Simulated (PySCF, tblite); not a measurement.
**C₅H₁₃GaN₂: geometry, infrared bands and NMR shifts**

What infrared bands and NMR shifts should C₅H₁₃GaN₂ (`CC#[N+][GaH2-][NH]CCC`) show?

Programs: tblite 0.8.0 and PySCF 2.14.0, with density-fitted response routines of our own. Each step states its level of theory. These are calculated values for one molecule in the gas phase, unless marked as measured. Atoms count from 0, in the outputs and in this text.

**1. The starting structure**

21 atoms, charge 0, multiplicity 1; geometry from: force field or distance geometry start.

Bonds of the start (Å): C0–C1 1.47, C1–N2 1.15, N2–Ga3 1.88, Ga3–N4 1.93, N4–C5 1.46, C5–C6 1.51, C6–C7 1.52, C0–H8 1.11, C0–H9 1.10, C0–H10 1.11, Ga3–H11 1.60, Ga3–H12 1.61, N4–H13 1.05, C5–H14 1.10, C5–H15 1.10, C6–H16 1.10, C6–H17 1.10, C7–H18 1.10, C7–H19 1.11, C7–H20 1.12.

**2. Geometry optimisation with GFN2-xTB**

Job settings and geometry (Å):

```
{"job": {"kind": "relax", "xc": "GFN2-xTB", "basis": "xTB"}, "charge": 0, "multiplicity": 1}
C      5.008200     0.789300    -0.340900
C      3.674200     0.165600    -0.396400
N      2.648900    -0.352500    -0.425200
Ga     0.950600    -1.160000    -0.510100
N     -0.253700     0.029800     0.414400
C     -1.557300    -0.227800    -0.193500
C     -2.643600     0.639600     0.402000
C     -3.920300     0.245400    -0.322700
H      5.226000     1.300100    -1.304100
H      5.784300     0.021400    -0.206100
H      5.012000     1.483800     0.519000
H      0.933600    -2.622500     0.143200
H      0.486000    -1.299500    -2.040300
H     -0.286900    -0.234800     1.433400
H     -1.824100    -1.293000    -0.137100
H     -1.515400     0.033400    -1.264900
H     -2.764700     0.512100     1.488500
H     -2.428500     1.673600     0.084800
H     -4.811500     0.713200     0.115100
H     -3.752600     0.474100    -1.396600
H     -3.974100    -0.874400    -0.240000
```

The run is started by

```console
OMP_NUM_THREADS=1 python probes_run.py task.json out
```

This one command runs all jobs of the session in turn.

The program printed:

```text
step      E/eV     max force
  0    -661.72611    2.033
  1    -661.91449    2.079
  2    -661.92498    6.196
  3    -662.10027    1.399
  4    -662.13040    0.515
  5    -662.16991    0.383
  6    -662.19159    0.404
  7    -662.20993    0.347
  8    -662.22942    0.375
  9    -662.24718    0.297
 10    -662.26307    0.254
 11    -662.27551    0.270
 12    -662.28685    0.270
 13    -662.29948    0.233
 14    -662.31131    0.213
 15    -662.32009    0.207
 16    -662.32638    0.167
 17    -662.33192    0.162
 18    -662.33754    0.153
 19    -662.34304    0.185
 20    -662.34808    0.175
 21    -662.35300    0.131
 22    -662.35813    0.149
 23    -662.36328    0.155
 24    -662.36803    0.155
 25    -662.37263    0.160
 26    -662.37776    0.220
 27    -662.38383    0.231
 28    -662.39058    0.197
 29    -662.39729    0.185
 30    -662.40372    0.182
 31    -662.41053    0.201
 32    -662.41809    0.212
 33    -662.42537    0.190
 34    -662.43137    0.212
 35    -662.43562    0.158
 36    -662.44016    0.177
 37    -662.44368    0.142
 38    -662.44718    0.106
 39    -662.44942    0.117
 40    -662.45355    0.162
 41    -662.45729    0.167
 42    -662.46106    0.179
 43    -662.46389    0.110
 44    -662.46650    0.106
 45    -662.46893    0.116
 46    -662.47105    0.137
 47    -662.47292    0.118
 48    -662.47495    0.135
 49    -662.47734    0.126
 50    -662.47987    0.142
 51    -662.48225    0.143
 52    -662.48445    0.096
 53    -662.48660    0.104
 54    -662.48879    0.100
 55    -662.49092    0.126
 56    -662.49286    0.093
 57    -662.49457    0.099
 58    -662.49624    0.092
 59    -662.49793    0.104
 60    -662.49979    0.109
 61    -662.50170    0.104
 62    -662.50364    0.129
 63    -662.50559    0.108
 64    -662.50762    0.112
 65    -662.50952    0.127
 66    -662.51123    0.117
 67    -662.51273    0.130
 68    -662.51434    0.129
 69    -662.51604    0.114
 70    -662.51781    0.149
 71    -662.51935    0.095
 72    -662.52059    0.086
 73    -662.52173    0.087
 74    -662.52312    0.090
 75    -662.52479    0.112
 76    -662.52634    0.108
 77    -662.52753    0.079
 78    -662.52843    0.065
 79    -662.52920    0.073
 80    -662.52996    0.092
 81    -662.53087    0.078
 82    -662.53166    0.063
 83    -662.53233    0.061
 84    -662.53296    0.059
 85    -662.53368    0.073
 86    -662.53446    0.072
 87    -662.53517    0.059
 88    -662.53576    0.066
 89    -662.53634    0.062
 90    -662.53701    0.059
 91    -662.53774    0.065
 92    -662.53845    0.062
 93    -662.53915    0.066
 94    -662.53985    0.070
 95    -662.54059    0.076
 96    -662.54123    0.049
 97    -662.54161    0.035
 98    -662.54182    0.031
 99    -662.54206    0.033
100    -662.54223    0.025
101    -662.54237    0.024
102    -662.54249    0.021
103    -662.54263    0.026
104    -662.54282    0.034
105    -662.54307    0.047
106    -662.54330    0.059
107    -662.54345    0.066
108    -662.54358    0.027
109    -662.54370    0.036
110    -662.54383    0.025
111    -662.54399    0.025
112    -662.54415    0.032
113    -662.54427    0.031
114    -662.54436    0.021
115    -662.54443    0.020
116    -662.54449    0.021
117    -662.54454    0.016
118    -662.54458    0.016
119    -662.54464    0.020
120    -662.54473    0.029
121    -662.54483    0.030
122    -662.54494    0.025
123    -662.54505    0.024
124    -662.54518    0.033
125    -662.54529    0.034
126    -662.54538    0.021
127    -662.54543    0.016
128    -662.54549    0.019
129    -662.54556    0.025
130    -662.54565    0.022
131    -662.54577    0.028
132    -662.54591    0.028
133    -662.54606    0.032
134    -662.54622    0.033
135    -662.54636    0.028
136    -662.54647    0.024
137    -662.54658    0.032
138    -662.54671    0.039
139    -662.54686    0.030
140    -662.54701    0.028
141    -662.54715    0.032
142    -662.54729    0.040
143    -662.54746    0.041
144    -662.54763    0.024
145    -662.54777    0.024
146    -662.54788    0.029
147    -662.54797    0.036
148    -662.54804    0.027
149    -662.54809    0.017
150    -662.54813    0.015
151    -662.54819    0.023
152    -662.54830    0.036
153    -662.54851    0.041
154    -662.54887    0.051
155    -662.54938    0.064
156    -662.54996    0.076
157    -662.55075    0.073
158    -662.54186    0.565
159    -662.55174    0.112
160    -662.55201    0.076
161    -662.55306    0.068
162    -662.55093    0.731
163    -662.55479    0.088
164    -662.55580    0.183
165    -662.55343    0.701
166    -662.55758    0.170
167    -662.55853    0.207
168    -662.55751    0.572
169    -662.56098    0.135
170    -662.56200    0.159
171    -662.56247    0.411
172    -662.56544    0.071
173    -662.56657    0.076
174    -662.56890    0.304
175    -662.57086    0.194
176    -662.57284    0.121
177    -662.57764    0.112
178    -662.58072    0.259
179    -662.58308    0.249
180    -662.58526    0.107
181    -662.58642    0.133
182    -662.58778    0.096
183    -662.58856    0.067
184    -662.58937    0.061
185    -662.59062    0.052
186    -662.59102    0.065
187    -662.59154    0.087
188    -662.59225    0.088
189    -662.59297    0.156
190    -662.59394    0.093
191    -662.59534    0.099
192    -662.59710    0.086
193    -662.59917    0.093
194    -662.60198    0.127
195    -662.60565    0.152
196    -662.60926    0.123
197    -662.61196    0.100
198    -662.61394    0.090
199    -662.61532    0.097
200    -662.61673    0.094
201    -662.61838    0.113
202    -662.62017    0.140
203    -662.62183    0.075
204    -662.62322    0.077
205    -662.62415    0.071
206    -662.62475    0.038
207    -662.62520    0.043
208    -662.62547    0.039
209    -662.62571    0.032
210    -662.62587    0.040
211    -662.62601    0.040
212    -662.62617    0.031
213    -662.62629    0.026
214    -662.62638    0.026
215    -662.62649    0.028
216    -662.62666    0.033
217    -662.62692    0.041
218    -662.62729    0.045
219    -662.62782    0.054
220    -662.62858    0.091
221    -662.62967    0.135
222    -662.63111    0.154
223    -662.63271    0.150
224    -662.63429    0.146
225    -662.63579    0.229
226    -662.63453    0.384
227    -662.63821    0.411
228    -662.63935    0.087
229    -662.64067    0.157
230    -662.64186    0.495
231    -662.64319    0.087
232    -662.64394    0.073
233    -662.64500    0.281
234    -662.64622    0.091
235    -662.64680    0.065
236    -662.64790    0.265
237    -662.64860    0.059
238    -662.64907    0.049
239    -662.64991    0.053
240    -662.65044    0.094
241    -662.65118    0.075
242    -662.65220    0.061
243    -662.65256    0.092
244    -662.65266    0.149
245    -662.65315    0.039
246    -662.65343    0.048
247    -662.65402    0.030
248    -662.65446    0.054
249    -662.65507    0.041
250    -662.65554    0.056
251    -662.65586    0.056
252    -662.65604    0.101
253    -662.65641    0.039
254    -662.65661    0.054
255    -662.65678    0.034
256    -662.65694    0.042
257    -662.65708    0.032
258    -662.65719    0.043
259    -662.65732    0.028
260    -662.65743    0.022
261    -662.65751    0.018
262    -662.65756    0.018
263    -662.65763    0.019
264    -662.65767    0.023
265    -662.65771    0.022
266    -662.65773    0.022
267    -662.65775    0.021
268    -662.65778    0.021
269    -662.65782    0.025
270    -662.65788    0.024
271    -662.65794    0.031
272    -662.65800    0.027
273    -662.65804    0.027
274    -662.65806    0.021
275    -662.65809    0.013
276    -662.65812    0.013
277    -662.65814    0.011
278    -662.65816    0.009
```

Step by step: (not every step is listed)

```csv
step,energy from step 0 (eV),largest force (eV/Å)
0,0.0000,2.0326
1,-0.1884,2.0792
2,-0.1989,6.1960
3,-0.3742,1.3989
4,-0.4043,0.5151
5,-0.4438,0.3834
6,-0.4655,0.4039
7,-0.4838,0.3469
8,-0.5033,0.3745
34,-0.7053,0.2117
60,-0.7737,0.1093
86,-0.8084,0.0715
112,-0.8180,0.0322
138,-0.8206,0.0386
164,-0.8297,0.1827
190,-0.8678,0.0926
216,-0.9006,0.0333
242,-0.9261,0.0610
268,-0.9317,0.0212
273,-0.9319,0.0266
274,-0.9320,0.0207
275,-0.9320,0.0134
276,-0.9320,0.0135
277,-0.9320,0.0112
278,-0.9321,0.0086
```

Close pairs (by a distance rule), those that changed most:

```csv
bond,before (Å),after (Å),change (Å)
N2–Ga3,1.882,2.073,+0.191
Ga3–N4,1.929,1.827,-0.102
Ga3–H12,1.605,1.531,-0.074
Ga3–H11,1.602,1.534,-0.068
C0–C1,1.474,1.426,-0.048
N4–H13,1.053,1.016,-0.038
C7–H20,1.124,1.088,-0.036
C7–H19,1.111,1.088,-0.023
```

The next job starts from the end point, and lists it.

**3. Harmonic vibrations with GFN2-xTB**

Job settings and geometry (Å):

```
{"job": {"kind": "ir", "xc": "GFN2-xTB", "basis": "xTB"}, "charge": 0, "multiplicity": 1}
C      3.075614     1.554151    -0.125232
C      2.599940     0.278945    -0.550680
N      2.220813    -0.747823    -0.900865
Ga     0.920924    -2.359698    -0.800970
N     -0.428139    -1.748609     0.268036
C     -1.562185    -0.934617    -0.131117
C     -1.386909     0.549103     0.221285
C     -2.591417     1.379474    -0.200764
H      3.175409     2.215704    -0.985865
H      4.046849     1.438901     0.355819
H      2.368529     1.985832     0.584351
H      1.898864    -3.314362    -0.104049
H      0.599329    -2.431851    -2.296376
H     -0.390908    -1.835452     1.279189
H     -2.487803    -1.303023     0.333104
H     -1.667906    -1.026334    -1.218373
H     -1.231266     0.643949     1.299829
H     -0.485920     0.915206    -0.282310
H     -2.442526     2.428833     0.044949
H     -2.751358     1.296668    -1.273336
H     -3.488855     1.031946     0.306029
```

The program printed:

```text
mode    cm-1     km/mol
  1      19.2      4.43
  2      36.5      1.46
  3      41.2      0.54
  4      58.8      0.67
  5      59.8      1.74
  6      77.0      0.50
  7     127.2      4.75
  8     161.5      0.60
  9     203.4     14.33
 10     222.5      0.27
 11     283.8      0.52
 12     352.9     16.63
 13     367.9      3.20
 14     370.4     22.03
 15     445.8     77.20
 16     450.3    127.04
 17     516.4     30.08
 18     572.6    236.91
 19     587.0     71.76
 20     683.0    280.82
 21     792.2      5.09
 22     900.6      7.97
 23     919.7      6.08
 24     987.3     10.48
 25     988.8     17.30
 26    1003.8     31.98
 27    1068.7     22.57
 28    1084.9      2.98
 29    1101.3     72.73
 30    1113.2     15.71
 31    1224.7      4.76
 32    1269.8      1.48
 33    1292.6      2.80
 34    1334.0     11.39
 35    1357.7     31.70
 36    1357.8     25.93
 37    1397.0     19.52
 38    1397.7     19.34
 39    1413.4      1.27
 40    1473.4      0.24
 41    1494.6      1.10
 42    1503.0      2.38
 43    1506.2      2.00
 44    1778.1    107.90
 45    1810.0    523.94
 46    2345.4    141.15
 47    2870.2     92.67
 48    2912.3     29.49
 49    2934.7     83.86
 50    2957.4     50.68
 51    3002.6      0.67
 52    3012.6      0.16
 53    3015.1      0.88
 54    3027.2     47.80
 55    3033.9     48.12
 56    3039.1     30.57
 57    3335.8     15.33
```

The strongest bands and the atoms that carry them (share of the mass-weighted mode):

```csv
cm⁻¹,km/mol,atoms
450,127.0,"H11 26 %, H12 23 %, N4 15 %"
573,236.9,"H12 51 %, H11 38 %"
683,280.8,"H12 50 %, H11 48 %"
1778,107.9,"H11 71 %, H12 28 %"
1810,523.9,"H12 70 %, H11 28 %"
2345,141.2,"C1 61 %, N2 38 %"
2870,92.7,H14 91 %
2935,83.9,H17 81 %
```

**4. NMR shieldings: PBE0/pcSseg-1**

Settings changed since step 3:

```diff
@@ -1,2 +1,2 @@
-{"job": {"kind": "ir", "xc": "GFN2-xTB", "basis": "xTB"}, "charge": 0, "multiplicity": 1}
+{"job": {"kind": "nmr", "xc": "PBE0", "basis": "pcSseg-1"}, "charge": 0, "multiplicity": 1}
 C      3.075614     1.554151    -0.125232
```

With the program's defaults for keys left out, this is: GIAO PBE0/pcSseg-1 NMR shielding, non-relativistic, gas phase.

The program printed:

```text
coarse grid: 75696 points
cycle   1  E = -2231.6926815671  dE =  1.522e-01  |g| = 1.077e+00  |ddm| = 4.051e+00
cycle   2  E = -2231.4589756778  dE =  2.337e-01  |g| = 1.517e+00  |ddm| = 1.669e+00
cycle   3  E = -2231.8089313800  dE = -3.500e-01  |g| = 3.635e-01  |ddm| = 1.259e+00
cycle   4  E = -2231.8343868282  dE = -2.546e-02  |g| = 1.099e-01  |ddm| = 2.596e-01
cycle   5  E = -2231.8361647621  dE = -1.778e-03  |g| = 4.754e-02  |ddm| = 9.396e-02
cycle   6  E = -2231.8366560126  dE = -4.913e-04  |g| = 8.078e-03  |ddm| = 4.019e-02
cycle   7  E = -2231.8366679999  dE = -1.199e-05  |g| = 1.770e-03  |ddm| = 8.434e-03
cycle   8  E = -2231.8366687302  dE = -7.303e-07  |g| = 4.662e-04  |ddm| = 1.777e-03
final grid: 161152 points
cycle   9  E = -2231.8366908556  dE = -3.921e-08  |g| = 7.000e-04  |ddm| = 2.859e-03
cycle  10  E = -2231.8366905651  dE =  2.905e-07  |g| = 1.366e-03  |ddm| = 1.208e-03
cycle  11  E = -2231.8366909569  dE = -3.918e-07  |g| = 2.270e-04  |ddm| = 8.105e-04
cycle  12  E = -2231.8366909679  dE = -1.093e-08  |g| = 2.238e-05  |ddm| = 1.362e-04
cycle  13  E = -2231.8366909679  dE = -8.004e-11  |g| = 8.599e-06  |ddm| = 2.521e-05
converged SCF energy = -2231.8366909679

GIAO shielding tensors (ppm)
atom      isotropic    diamagn.    paramagn.     s11        s22        s33       span
  0 C      185.453     250.408     -64.955    176.169    178.633    201.558     25.389
  1 C       55.905     272.421    -216.516    -47.613    -46.817    262.144    309.757
  2 N        6.865     339.603    -332.738   -154.454   -149.606    324.655    479.110
  3 Ga    1476.313    2640.008   -1163.695   1346.178   1508.767   1573.994    227.816
  4 N      204.416     325.928    -121.512    183.267    208.077    221.903     38.636
  5 C      128.927     245.455    -116.529     98.886    126.148    161.747     62.861
  6 C      147.732     250.649    -102.917    128.237    144.709    170.250     42.013
  7 C      173.520     247.331     -73.811    164.831    167.503    188.227     23.396
  8 H       29.466      27.163       2.303     24.800     26.985     36.613     11.813
  9 H       29.448      24.909       4.539     24.444     26.937     36.962     12.518
 10 H       29.483      32.761      -3.278     24.438     28.627     35.383     10.946
 11 H       27.779      29.459      -1.681     21.026     23.070     39.240     18.213
 12 H       27.869      30.175      -2.306     21.814     23.302     38.491     16.677
 13 H       30.734      35.915      -5.181     23.022     30.536     38.644     15.622
 14 H       28.399      31.087      -2.687     22.363     28.957     33.878     11.515
 15 H       28.694      32.792      -4.097     23.831     30.052     32.200      8.369
 16 H       30.392      35.160      -4.768     26.782     30.872     33.523      6.741
 17 H       30.437      37.893      -7.456     26.040     30.392     34.878      8.838
 18 H       30.679      29.955       0.724     26.044     28.209     37.785     11.742
 19 H       30.876      30.503       0.373     26.475     29.391     36.763     10.288
 20 H       30.836      29.367       1.469     26.537     28.806     37.165     10.628
```

Wall time 92 s (1 thread of Arm Neoverse N1, shared host); peak memory 0.95 GiB.

The references, computed at this level on geometries of the same kind, shield at (ppm): 1H TMS 31.72, 13C TMS 186.9, 15N NH3 267.7. Their shielding less the atom's gives the shift. The references are single molecules in the gas phase, so shifts against H2O, NH3, PH3, H3PO4 or CFCl3 are not on the usual liquid scales and can be off by tens of ppm. Atoms listed in one row are averaged.

```csv
atoms,environment,σ (ppm),δ (ppm)
C1,nitrilium-type carbon,55.9,131.0
C5,sp3 CH2 bonded to N,128.9,58.0
C6,sp3 CH2,147.7,39.2
C7,methyl carbon,173.5,13.4
C0,methyl carbon α to a nitrile,185.5,1.5
"H11, H12",hydrogen on a Ga bonded to 2 N,27.82,3.89
"H14, H15",hydrogen on an sp3 CH2 bonded to N,28.55,3.17
"H8, H9, H10",hydrogen on a methyl carbon α to a nitrile,29.47,2.25
"H16, H17",hydrogen on an sp3 CH2,30.41,1.30
H13,"hydrogen on a nitrogen bonded to C, Ga",30.73,0.98
"H18, H19, H20",hydrogen on a methyl carbon,30.80,0.92
N2,donor nitrogen of a Lewis adduct,6.9,260.9
N4,"nitrogen bonded to C, Ga, H",204.4,63.3
Ga3,"Ga bonded to 2 N, 2 H",1476,–
```

The run also stored atomic charges by several schemes (e):

```csv
atoms,Mulliken,IAO,Hirshfeld,ESP fit
C0,-0.19,-0.46,-0.06,-0.42
C1,0.20,0.24,0.17,0.42
N2,-0.45,-0.15,-0.10,-0.34
Ga3,0.67,0.45,0.29,0.58
N4,-0.78,-0.65,-0.30,-0.81
C5,0.02,-0.13,-0.03,0.19
C6,-0.29,-0.25,-0.08,0.24
C7,-0.28,-0.42,-0.12,-0.49
```

Mayer bond orders: C0–C1 1.07, C1–N2 2.77, N2–Ga3 0.22, Ga3–N4 0.85, N4–C5 0.99, C5–C6 1.01, C6–C7 1.05.

**5. What came out**

| quantity | value |
| --- | --- |
| strongest single infrared mode (GFN2-xTB) | 1810 cm⁻¹, 524 km/mol |
| zero-point energy (GFN2-xTB) | 103.9 kcal/mol |
| 13C shifts against TMS (PBE0/pcSseg-1) | 131.0, 58.0, 39.2, 13.4, 1.5 ppm |
| 1H shifts against TMS (PBE0/pcSseg-1, means over atoms taken as alike) | 3.89, 3.17, 2.25, 1.30, 0.98, 0.92 ppm |
| 15N shifts against NH3 (PBE0/pcSseg-1) | 260.9, 63.3 ppm |
| shieldings of Ga (PBE0/pcSseg-1) | Ga3 1476.3 ppm |

**Reading.** The optimisation took 278 steps and gained 0.932 eV; among the close pairs (by a distance rule), N2–Ga3 changed most, from 1.882 to 2.073 Å. All 57 modes are real, so the xTB geometry is a minimum. The strongest single mode, at 1810 cm⁻¹, moves mainly H12. Unscaled tight-binding wavenumbers are off by several per cent, some by more. Its intensities can rank the bands wrongly. At PBE0/pcSseg-1: The largest span, 479 ppm, is at N2, where the paramagnetic term is -333 ppm. Spin-orbit coupling is left out, which matters for shieldings and couplings at and beside the heavy atoms.
